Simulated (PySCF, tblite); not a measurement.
# C₆H₁₀FGeN: geometry, infrared bands and NMR shifts

Aim: predict the infrared bands and NMR shifts of C₆H₁₀FGeN (`[CH3][GeH2][CH2]/C=C/[C@H](F)C#N`).

The runs use tblite 0.8.0 and PySCF 2.14.0, with density-fitted response routines of our own; the level of theory stands in each step. All values are computed, except where a source is named. Atoms count from 0, in the outputs and in this text.

### Step 1. Starting geometry

19 atoms, charge 0, multiplicity 1; geometry from: force field or distance geometry start.

Bonds of the start (Å): C0–Ge1 1.96, Ge1–C2 1.94, C2–C3 1.47, C3–C4 1.34, C4–C5 1.48, C5–F6 1.40, C5–C7 1.45, C7–N8 1.14, C0–H9 1.11, C0–H10 1.09, C0–H11 1.11, Ge1–H12 1.54, Ge1–H13 1.55, C2–H14 1.11, C2–H15 1.12, C3–H16 1.11, C4–H17 1.10, C5–H18 1.10.

### Step 2. Relaxing the molecule with GFN2-xTB

What the job is given:

```
{"job": {"kind": "relax", "xc": "GFN2-xTB", "basis": "xTB"}, "charge": 0, "multiplicity": 1}
C     -2.883900    -0.231000     0.622400
Ge    -1.794200     1.266200    -0.032700
C     -0.452800     0.465100    -1.190800
C      0.615800    -0.203500    -0.429500
C      1.900800     0.175900    -0.532600
C      2.941200    -0.534500     0.252300
F      3.449700    -1.505700    -0.620800
C      2.330200    -1.249400     1.361200
N      1.834500    -1.807200     2.226100
H     -3.804700     0.169000     1.099900
H     -2.288200    -0.863100     1.279000
H     -3.201500    -0.823500    -0.264400
H     -2.725000     2.162100    -0.874800
H     -1.179200     2.073200     1.133700
H     -0.035700     1.211100    -1.905700
H     -1.012600    -0.351900    -1.712500
H      0.346800    -1.038000     0.257000
H      2.149600     1.002400    -1.218500
H      3.799500     0.092300     0.543200
```

The run is started by

```bash
$ OMP_NUM_THREADS=1 python probes_run.py task.json out
```

The driver reads the jobs from task.json and runs them one after another.

What it wrote:

```text
step      E/eV     max force
  0    -746.17484    1.663
  1    -746.28986    0.962
  2    -746.34643    0.728
  3    -746.37039    1.508
  4    -746.38314    1.243
  5    -746.40762    0.249
  6    -746.41755    0.273
  7    -746.43224    0.497
  8    -746.44676    0.451
  9    -746.45718    0.265
 10    -746.46267    0.215
 11    -746.46649    0.156
 12    -746.46973    0.181
 13    -746.47254    0.140
 14    -746.47470    0.113
 15    -746.47680    0.139
 16    -746.47951    0.154
 17    -746.48289    0.189
 18    -746.48592    0.183
 19    -746.48783    0.101
 20    -746.48908    0.105
 21    -746.49025    0.092
 22    -746.49154    0.142
 23    -746.49283    0.139
 24    -746.49396    0.089
 25    -746.49495    0.098
 26    -746.49591    0.081
 27    -746.49675    0.078
 28    -746.49734    0.059
 29    -746.49776    0.044
 30    -746.49817    0.047
 31    -746.49868    0.053
 32    -746.49924    0.056
 33    -746.49967    0.048
 34    -746.49994    0.039
 35    -746.50017    0.034
 36    -746.50046    0.047
 37    -746.50082    0.052
 38    -746.50116    0.047
 39    -746.50143    0.055
 40    -746.50170    0.060
 41    -746.50210    0.066
 42    -746.50265    0.075
 43    -746.50321    0.066
 44    -746.50365    0.062
 45    -746.50404    0.063
 46    -746.50451    0.057
 47    -746.50506    0.068
 48    -746.50557    0.060
 49    -746.50599    0.045
 50    -746.50643    0.053
 51    -746.50700    0.070
 52    -746.50770    0.082
 53    -746.50839    0.061
 54    -746.50900    0.055
 55    -746.50959    0.059
 56    -746.51019    0.059
 57    -746.51070    0.056
 58    -746.51108    0.040
 59    -746.51142    0.061
 60    -746.51181    0.082
 61    -746.51222    0.062
 62    -746.51255    0.032
 63    -746.51266    0.031
 64    -746.51294    0.041
 65    -746.51326    0.045
 66    -746.51366    0.046
 67    -746.51399    0.037
 68    -746.51431    0.045
 69    -746.51472    0.081
 70    -746.51515    0.082
 71    -746.51581    0.073
 72    -746.51658    0.070
 73    -746.51714    0.056
 74    -746.51758    0.064
 75    -746.51794    0.039
 76    -746.51813    0.034
 77    -746.51828    0.027
 78    -746.51844    0.039
 79    -746.51864    0.039
 80    -746.51884    0.039
 81    -746.51907    0.043
 82    -746.51935    0.038
 83    -746.51967    0.049
 84    -746.51995    0.040
 85    -746.52017    0.037
 86    -746.52037    0.040
 87    -746.52061    0.040
 88    -746.52087    0.060
 89    -746.52110    0.041
 90    -746.52131    0.039
 91    -746.52151    0.029
 92    -746.52171    0.037
 93    -746.52194    0.044
 94    -746.52222    0.040
 95    -746.52247    0.032
 96    -746.52267    0.025
 97    -746.52281    0.032
 98    -746.52295    0.035
 99    -746.52314    0.032
100    -746.52342    0.035
101    -746.52374    0.046
102    -746.52401    0.041
103    -746.52423    0.040
104    -746.52450    0.038
105    -746.52491    0.069
106    -746.52538    0.214
107    -746.52605    0.067
108    -746.52676    0.108
109    -746.52745    0.087
110    -746.52791    0.052
111    -746.52845    0.039
112    -746.52876    0.036
113    -746.52894    0.035
114    -746.52909    0.032
115    -746.52923    0.032
116    -746.52941    0.029
117    -746.52952    0.031
118    -746.52963    0.021
119    -746.52971    0.016
120    -746.52976    0.013
121    -746.52980    0.013
122    -746.52983    0.012
123    -746.52986    0.014
124    -746.52990    0.018
125    -746.52997    0.020
126    -746.53006    0.028
127    -746.53018    0.031
128    -746.53033    0.032
129    -746.53048    0.027
130    -746.53061    0.024
131    -746.53072    0.026
132    -746.53082    0.023
133    -746.53096    0.026
134    -746.53113    0.034
135    -746.53132    0.036
136    -746.53149    0.035
137    -746.53163    0.029
138    -746.53177    0.036
139    -746.53194    0.043
140    -746.53215    0.045
141    -746.53238    0.039
142    -746.53266    0.033
143    -746.53299    0.035
144    -746.53327    0.026
145    -746.53340    0.029
146    -746.53349    0.016
147    -746.53353    0.012
148    -746.53356    0.012
149    -746.53358    0.013
150    -746.53360    0.012
151    -746.53361    0.009
```

The steps of the relaxation: (not every step is listed)

| step | energy from step 0 (eV) | largest force (eV/Å) |
| --- | --- | --- |
| 0 | 0.0000 | 1.6628 |
| 1 | -0.1150 | 0.9617 |
| 2 | -0.1716 | 0.7281 |
| 3 | -0.1956 | 1.5075 |
| 4 | -0.2083 | 1.2434 |
| 5 | -0.2328 | 0.2493 |
| 6 | -0.2427 | 0.2732 |
| 7 | -0.2574 | 0.4966 |
| 8 | -0.2719 | 0.4511 |
| 21 | -0.3154 | 0.0922 |
| 34 | -0.3251 | 0.0390 |
| 47 | -0.3302 | 0.0679 |
| 60 | -0.3370 | 0.0822 |
| 73 | -0.3423 | 0.0563 |
| 86 | -0.3455 | 0.0397 |
| 99 | -0.3483 | 0.0322 |
| 112 | -0.3539 | 0.0362 |
| 125 | -0.3551 | 0.0200 |
| 138 | -0.3569 | 0.0364 |
| 146 | -0.3587 | 0.0163 |
| 147 | -0.3587 | 0.0124 |
| 148 | -0.3587 | 0.0124 |
| 149 | -0.3587 | 0.0125 |
| 150 | -0.3588 | 0.0118 |
| 151 | -0.3588 | 0.0095 |

Close pairs (by a distance rule), those that changed most:

| bond | before (Å) | after (Å) | change (Å) |
| --- | --- | --- | --- |
| Ge1–C2 | 1.945 | 2.004 | +0.059 |
| Ge1–H13 | 1.546 | 1.506 | -0.040 |
| Ge1–H12 | 1.542 | 1.509 | -0.033 |
| C3–H16 | 1.114 | 1.084 | -0.030 |
| C2–H15 | 1.119 | 1.090 | -0.029 |
| C0–H11 | 1.113 | 1.087 | -0.026 |
| C0–H9 | 1.112 | 1.086 | -0.025 |
| C2–H14 | 1.114 | 1.089 | -0.025 |

The end geometry stands in the next job.

### Step 3. Harmonic vibrations with GFN2-xTB

What the job is given:

```
{"job": {"kind": "ir", "xc": "GFN2-xTB", "basis": "xTB"}, "charge": 0, "multiplicity": 1}
C     -2.425272    -0.262509     0.916714
Ge    -1.824603     1.214303    -0.231331
C     -0.438832     0.585634    -1.535201
C      0.559194    -0.220193    -0.807043
C      1.739832     0.224827    -0.392461
C      2.684994    -0.646982     0.392551
F      3.285281    -1.596908    -0.427649
C      1.950172    -1.317397     1.452233
N      1.332184    -1.811909     2.275886
H     -3.177789     0.072781     1.624672
H     -1.585597    -0.664987     1.478562
H     -2.853573    -1.064366     0.320319
H     -2.970221     1.823450    -1.001970
H     -1.225326     2.320471     0.596230
H      0.022285     1.447540    -2.015957
H     -0.933036    -0.017113    -2.297185
H      0.260467    -1.232282    -0.559609
H      2.082593     1.221083    -0.628998
H      3.507444    -0.066194     0.832774
```

What it wrote:

```text
mode    cm-1     km/mol
  1      14.4      2.69
  2      33.7      1.04
  3      53.3      1.04
  4      77.6      0.21
  5     121.7      4.12
  6     150.9      1.79
  7     176.0      2.48
  8     186.2      2.51
  9     228.2      9.26
 10     296.3      6.29
 11     372.2     20.32
 12     414.6     12.78
 13     428.0     17.50
 14     545.8      8.72
 15     564.8      3.81
 16     584.0     17.03
 17     601.7      8.14
 18     640.1    182.27
 19     691.3      9.95
 20     757.6     24.45
 21     789.0    155.00
 22     804.3    214.27
 23     825.4     53.61
 24     842.9    138.24
 25     864.8     19.27
 26     988.5     28.75
 27    1004.1    103.14
 28    1015.0      7.07
 29    1088.0      2.17
 30    1144.6     44.33
 31    1149.4     52.62
 32    1220.6      3.89
 33    1240.6      8.71
 34    1266.6      2.60
 35    1302.8      1.90
 36    1328.9      7.28
 37    1442.2      3.73
 38    1453.6      0.20
 39    1456.9      0.53
 40    1690.8     59.64
 41    1925.6    319.23
 42    1994.4    519.07
 43    2406.7    116.92
 44    2899.1     12.48
 45    2970.3     24.89
 46    2983.4     20.05
 47    3012.2     12.62
 48    3013.2     23.81
 49    3025.5     15.67
 50    3042.8     21.71
 51    3084.1     36.04
```

The strongest bands and the atoms that carry them (share of the mass-weighted mode):

```csv
cm⁻¹,km/mol,atoms
640,182.3,"H12 53 %, H13 13 %"
789,155.0,"C2 23 %, H15 22 %, H14 18 %, H13 13 %"
804,214.3,"H9 33 %, H11 15 %, C0 13 %, H12 12 %"
843,138.2,"H13 45 %, H12 41 %"
1004,103.1,"C5 33 %, H16 20 %, H17 19 %, F6 11 %"
1926,319.2,"H12 68 %, H13 31 %"
1994,519.1,"H13 68 %, H12 31 %"
2407,116.9,"C7 59 %, N8 40 %"
```

### Step 4. Nuclear shieldings: PBE0/pcSseg-1

Same as in step 3 but for these lines:

```diff
@@ -1,2 +1,2 @@
-{"job": {"kind": "ir", "xc": "GFN2-xTB", "basis": "xTB"}, "charge": 0, "multiplicity": 1}
+{"job": {"kind": "nmr", "xc": "PBE0", "basis": "pcSseg-1"}, "charge": 0, "multiplicity": 1}
 C     -2.425272    -0.262509     0.916714
```

With the program's defaults for keys left out, this is: GIAO PBE0/pcSseg-1 NMR shielding, non-relativistic, gas phase.

What it wrote:

```text
coarse grid: 73640 points
cycle   1  E = -2465.0915358927  dE =  3.381e-01  |g| = 1.092e+00  |ddm| = 4.008e+00
cycle   2  E = -2464.8625800257  dE =  2.290e-01  |g| = 1.508e+00  |ddm| = 1.580e+00
cycle   3  E = -2465.1991312078  dE = -3.366e-01  |g| = 4.200e-01  |ddm| = 1.163e+00
cycle   4  E = -2465.2337930546  dE = -3.466e-02  |g| = 1.039e-01  |ddm| = 3.016e-01
cycle   5  E = -2465.2357242590  dE = -1.931e-03  |g| = 2.699e-02  |ddm| = 8.285e-02
cycle   6  E = -2465.2358358786  dE = -1.116e-04  |g| = 5.939e-03  |ddm| = 2.382e-02
cycle   7  E = -2465.2358414786  dE = -5.600e-06  |g| = 1.350e-03  |ddm| = 5.916e-03
final grid: 156608 points
cycle   8  E = -2465.2358852263  dE =  3.119e-07  |g| = 1.872e-03  |ddm| = 3.778e-03
cycle   9  E = -2465.2358836332  dE =  1.593e-06  |g| = 3.148e-03  |ddm| = 4.139e-03
cycle  10  E = -2465.2358860791  dE = -2.446e-06  |g| = 3.604e-04  |ddm| = 2.618e-03
cycle  11  E = -2465.2358861070  dE = -2.785e-08  |g| = 1.274e-04  |ddm| = 3.157e-04
cycle  12  E = -2465.2358861102  dE = -3.240e-09  |g| = 1.880e-05  |ddm| = 8.762e-05
cycle  13  E = -2465.2358861103  dE = -7.003e-11  |g| = 3.545e-06  |ddm| = 1.493e-05
converged SCF energy = -2465.2358861103

GIAO shielding tensors (ppm)
atom      isotropic    diamagn.    paramagn.     s11        s22        s33       span
  0 C      194.397     252.510     -58.113    190.804    193.912    198.475      7.671
  1 Ge    1453.515    2756.101   -1302.587   1366.425   1446.852   1547.268    180.843
  2 C      163.267     251.481     -88.214    143.196    164.754    181.852     38.656
  3 C       28.621     259.494    -230.873    -95.065     19.289    161.639    256.704
  4 C       59.768     257.887    -198.120    -47.451     81.602    145.152    192.603
  5 C      109.856     243.629    -133.774     80.177     98.380    151.011     70.834
  6 F      356.896     469.193    -112.297    301.710    359.550    409.427    107.717
  7 C       63.574     264.479    -200.905    -58.198    -44.591    293.509    351.708
  8 N      -41.903     339.178    -381.082   -212.501   -173.345    260.136    472.637
  9 H       31.364      28.938       2.426     25.925     27.586     40.582     14.656
 10 H       30.848      34.305      -3.457     24.626     29.134     38.784     14.158
 11 H       31.350      31.055       0.294     26.727     28.061     39.260     12.533
 12 H       27.425      29.407      -1.981     20.878     21.895     39.503     18.625
 13 H       27.851      30.783      -2.932     21.681     22.953     38.920     17.238
 14 H       29.532      31.954      -2.422     25.033     27.968     35.593     10.561
 15 H       29.600      31.196      -1.596     25.279     27.466     36.056     10.777
 16 H       24.423      36.413     -11.990     19.378     23.606     30.286     10.908
 17 H       25.591      34.070      -8.479     23.184     24.139     29.451      6.267
 18 H       26.317      27.197      -0.880     23.687     25.070     30.194      6.507
```

It took 2.6 min on 1 thread of Intel Xeon at 2.50GHz, shared host; peak memory 1 GiB.

Shifts follow as δ = σ(reference) − σ, with reference shieldings (ppm) from runs at the same level and on the same kind of geometry: ¹H TMS 31.72, ¹³C TMS 186.9, ¹⁹F CFCl3 170.9, ¹⁵N NH3 267.7, ⁷³Ge GeMe4 1331. The references are single molecules in the gas phase, so shifts against H2O, NH3, PH3, H3PO4 or CFCl3 are not on the usual liquid scales and can be off by tens of ppm. Atoms listed in one row are averaged.

```
       atoms                                  environment  σ (ppm)  δ (ppm)
          C3                                    alkene CH     28.6    158.3
          C4                                    alkene CH     59.8    127.2
          C7                               nitrile carbon     63.6    123.4
          C5                   allylic sp3 CH bonded to F    109.9     77.1
          C2                 allylic sp3 CH2 bonded to Ge    163.3     23.7
          C0                   methyl carbon bonded to Ge    194.4     -7.5
         H16                     hydrogen on an alkene CH    24.42     7.29
         H17                     hydrogen on an alkene CH    25.59     6.13
         H18    hydrogen on an allylic sp3 CH bonded to F    26.32     5.40
         H12        hydrogen on a germanium bonded to 2 C    27.43     4.29
         H13        hydrogen on a germanium bonded to 2 C    27.85     3.87
         H14  hydrogen on an allylic sp3 CH2 bonded to Ge    29.53     2.19
         H15  hydrogen on an allylic sp3 CH2 bonded to Ge    29.60     2.12
H9, H10, H11     hydrogen on a methyl carbon bonded to Ge    31.19     0.53
         Ge1                 germanium bonded to 2 C, 2 H     1454     -123
          F6                    fluorine on an sp3 carbon    356.9   -185.9
          N8                             nitrile nitrogen    -41.9    309.6
```

The run also stored atomic charges by several schemes (e):

```
atoms  Mulliken    IAO  Hirshfeld  ESP fit
   C0     -0.56  -0.68      -0.20    -0.56
  Ge1      0.37   0.66       0.35     0.60
   C2     -0.41  -0.50      -0.14    -0.57
   C3     -0.13  -0.08      -0.02     0.08
   C4     -0.18  -0.21      -0.07    -0.35
   C5      0.28   0.14       0.09     0.10
   F6     -0.32  -0.31      -0.12    -0.21
   C7      0.07   0.13       0.08     0.33
   N8     -0.25  -0.23      -0.20    -0.43
```

Mayer bond orders: C0–Ge1 1.01, Ge1–C2 0.89, C2–C3 1.08, C3–C4 1.79, C4–C5 1.06, C5–F6 0.91, C5–C7 0.96, C7–N8 3.00.

### Step 5. Summary of results

| quantity | value |
| --- | --- |
| strongest single infrared mode (GFN2-xTB) | 1994 cm⁻¹, 519 km/mol |
| zero-point energy (GFN2-xTB) | 86.1 kcal/mol |
| ¹³C shifts against TMS (PBE0/pcSseg-1) | 158.3, 127.2, 123.4, 77.1, 23.7, -7.5 ppm |
| ¹H shifts against TMS (PBE0/pcSseg-1, means over atoms taken as alike) | 7.29, 6.13, 5.40, 4.29, 3.87, 2.19, 2.12, 0.53 ppm |
| ⁷³Ge shifts against GeMe4 (PBE0/pcSseg-1) | -123 ppm |
| ¹⁹F shifts against CFCl3 (PBE0/pcSseg-1) | -185.9 ppm |
| ¹⁵N shifts against NH3 (PBE0/pcSseg-1) | 309.6 ppm |

What this shows: Relaxing lowered the energy by 0.359 eV in 151 steps; the close pair that moved most is Ge1–C2, from 1.945 to 2.004 Å. All 51 modes are real, so the xTB geometry is a minimum. The strongest single mode, at 1994 cm⁻¹, moves mainly H13. GFN2-xTB is a fitted tight-binding method: band positions and strengths are rough. Its intensities can rank the bands wrongly. At PBE0/pcSseg-1: The largest span, 473 ppm, is at N8, where the paramagnetic term is -381 ppm. Spin-orbit coupling is left out, which matters for shieldings and couplings at and beside the heavy atoms.
